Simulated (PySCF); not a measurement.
**C3H3BN2 (SMILES CB(C#N)C#N): levels of theory compared**

We compute a comparison of 6 runs (HF/STO-3G, B3LYP/6-31G*, B3LYP/def2-SVP, M06-2X/def2-SVP, r2SCAN/def2-SVP, SCS-MP2/def2-SVP) of C3H3BN2. The job is set up through a Python script.

The results are computed with PySCF 2.14.0.

1 further run of the same task is left out (set aside as unsound or not needed).

## 1. The molecule

C3H3BN2 has 9 atoms, charge 0, and is taken as a singlet. SMILES: `CB(C#N)C#N`. The C1–H8 distance was set to 1.635 Å, away from the relaxed value. At this shape a bond of the SMILES string is far longer than usual.

Bond lengths: C1–B2 1.544 Å, B2–C3 1.532 Å, C3–N4 1.152 Å, B2–C5 1.532 Å, C5–N6 1.152 Å, C1–H7 1.102 Å, C1–H9 1.090 Å. Angles: C1–B2–C3 121.5°, C1–B2–C5 121.5°, C3–B2–C5 116.9°, B2–C3–N4 178.2°, B2–C5–N6 178.3°, B2–C1–H7 105.6°, B2–C1–H9 113.5°, H7–C1–H9 106.4°. A long bond or contact: C1–H8 1.635 Å.

## 2. A single-point energy at HF/STO-3G (run 1)

Input file run.py:

```python
from pyscf import gto

mol = gto.M(
    atom=[
    ('C', (-0.649357, -0.110688, 0.880747)),
    ('B', (-0.093857, 0.628612, -0.355453)),
    ('C', (0.572643, -0.128788, -1.508553)),
    ('N', (1.072043, -0.728288, -2.356753)),
    ('C', (-0.233157, 2.146512, -0.510953)),
    ('N', (-0.350157, 3.289912, -0.595053)),
    ('H', (-1.689257, -0.373488, 0.625747)),
    ('H', (0.116700, -1.521300, 1.194100)),
    ('H', (-0.700057, 0.513012, 1.773547)),
],
    verbose=4,
    max_memory=1860,
    basis='sto-3g',
    spin=0,
)

calc0 = mol.RHF()
calc0.conv_tol = 1e-10
calc0.kernel()
if not calc0.converged:
    calc0 = calc0.newton().run(calc0.mo_coeff, calc0.mo_occ)

etot = calc0.e_tot
print('Final energy', etot)
```

Command:

```console
$ OMP_NUM_THREADS=1 python run.py
```

Output:

```text
PySCF version 2.14.0

[... 67 lines left out ...]
converged SCF energy = -245.682313308618
Final energy -245.68231330861838
```

It took 0.96 s on 1 thread of Intel Xeon at 2.70GHz, shared host; peak memory 0.12 GiB.

## 3. The energy at B3LYP/6-31G(d) (spherical functions) (run 2)

Input file geometry.xyz:

```xyz
9

C     -0.649357    -0.110688     0.880747
B     -0.093857     0.628612    -0.355453
C      0.572643    -0.128788    -1.508553
N      1.072043    -0.728288    -2.356753
C     -0.233157     2.146512    -0.510953
N     -0.350157     3.289912    -0.595053
H     -1.689257    -0.373488     0.625747
H      0.116700    -1.521300     1.194100
H     -0.700057     0.513012     1.773547
```

Input file job.py:

```python
from pyscf import gto, dft

system = gto.Mole()
system.atom = 'geometry.xyz'
system.max_memory = 1860
system.verbose = 4
system.basis = '6-31g*'
system.charge = 0
system.build()

mf = dft.RKS(system, xc='b3lyp')
mf.conv_tol = 1e-10
mf.grids.level = 5
mf.kernel()
if not mf.converged:
    mf = mf.newton().run(mf.mo_coeff, mf.mo_occ)

e_final = mf.e_tot
print('Final energy', e_final)
```

Command:

```console
$ OMP_NUM_THREADS=1 python job.py
```

Output:

```text
PySCF version 2.14.0

[... 79 lines left out ...]
converged SCF energy = -250.385704894713
Final energy -250.3857048947128
```

Wall time 22 s (1 thread of Intel Xeon at 2.70GHz, shared host); peak memory 0.46 GiB.

Runs 3 to 5 aren't shown in full; the table further down has their settings and results.

## 4. A single-point energy at SCS-MP2/def2-SVP (run 6)

Input file job.py:

```python
from pyscf import gto, scf, mp

mol = gto.M(
    atom=[
    ('C', (-0.649357, -0.110688, 0.880747)),
    ('B', (-0.093857, 0.628612, -0.355453)),
    ('C', (0.572643, -0.128788, -1.508553)),
    ('N', (1.072043, -0.728288, -2.356753)),
    ('C', (-0.233157, 2.146512, -0.510953)),
    ('N', (-0.350157, 3.289912, -0.595053)),
    ('H', (-1.689257, -0.373488, 0.625747)),
    ('H', (0.116700, -1.521300, 1.194100)),
    ('H', (-0.700057, 0.513012, 1.773547)),
],
    max_memory=1860,
    basis='def2-svp',
    verbose=4,
)

myscf = scf.RHF(mol)
myscf.conv_tol = 1e-10
myscf.kernel()
if not myscf.converged:
    myscf = myscf.newton().run(myscf.mo_coeff, myscf.mo_occ)

pt = mp.MP2(myscf, frozen=6).run()
energy = myscf.e_tot + 1.2 * pt.e_corr_os + pt.e_corr_ss / 3
print('E = %.10f Eh' % energy)
```

Command:

```console
$ OMP_NUM_THREADS=1 python job.py
```

Output:

```text
PySCF version 2.14.0

[... 69 lines left out ...]
converged SCF energy = -248.663495942386
[... 1 line left out ...]
******** <class 'pyscf.mp.mp2.RMP2'> ********
nocc = 14, nmo = 93
frozen orbitals 6
E(RMP2) = -249.436818304378  E_corr = -0.773322361991539
E(SCS-RMP2) = -249.421424978754  E_corr = -0.75792903636804
E_corr(same-spin) = -0.196220536179007
E_corr(oppo-spin) = -0.577101825812532
E = -249.4214249788 Eh
```

It took 2.9 s on 1 thread of Intel Xeon at 2.70GHz, shared host; peak memory 0.26 GiB.

## 5. All runs side by side

```
run                               level  integration grid  frozen core orbitals  energy (Eh)  dipole moment (D) of the reference  HOMO energy (eV)  LUMO energy (eV)  wall time
  1                           HF/STO-3G                 –                     –  -245.682313                                2.91            -10.87              3.14     0.96 s
  2  B3LYP/6-31G* (spherical functions)                 5                     –  -250.385705                                3.37             -9.51             -3.77       22 s
  3                      B3LYP/def2-SVP                 5                     –  -250.203632                                3.37             -9.63             -3.88       25 s
  4                     M06-2X/def2-SVP                 5                     –  -250.090611                                3.49            -11.05             -2.79       43 s
  5                     r2SCAN/def2-SVP                 5                     –  -250.043412                                3.49             -8.93             -4.45       55 s
  6                    SCS-MP2/def2-SVP                 –                     6  -249.421425                                3.52            -12.79             -0.18      2.9 s
```

## 6. Results

| quantity | value |
| --- | --- |
| run 6: total energy | -249.42142 Eh |
| run 6: dipole moment (Hartree–Fock density) | 3.52 D |
| run 6: HOMO energy (Hartree–Fock orbitals) | -12.79 eV |
| run 6: LUMO energy (Hartree–Fock orbitals) | -0.18 eV |
| run 6: HOMO–LUMO gap (Hartree–Fock orbitals) | 12.61 eV |
| run 6: correlation energy (6 core orbitals frozen) | -757.9 mEh |

What this shows: Over runs 1, 2, 3, 4, 5 the dipole moment (its size) runs from 2.91 D (HF/STO-3G) to 3.49 D (M06-2X/def2-SVP). The two ends differ in method and basis. Over runs 1, 2, 3, 4, 5 the HOMO–LUMO gap runs from 4.48 eV (r2SCAN/def2-SVP) to 14.02 eV (HF/STO-3G). Totals of different functionals can't be ranked against each other. In run 1 the basis is minimal, so the values are rough. All runs together took 2.5 min, the longest 55 s.
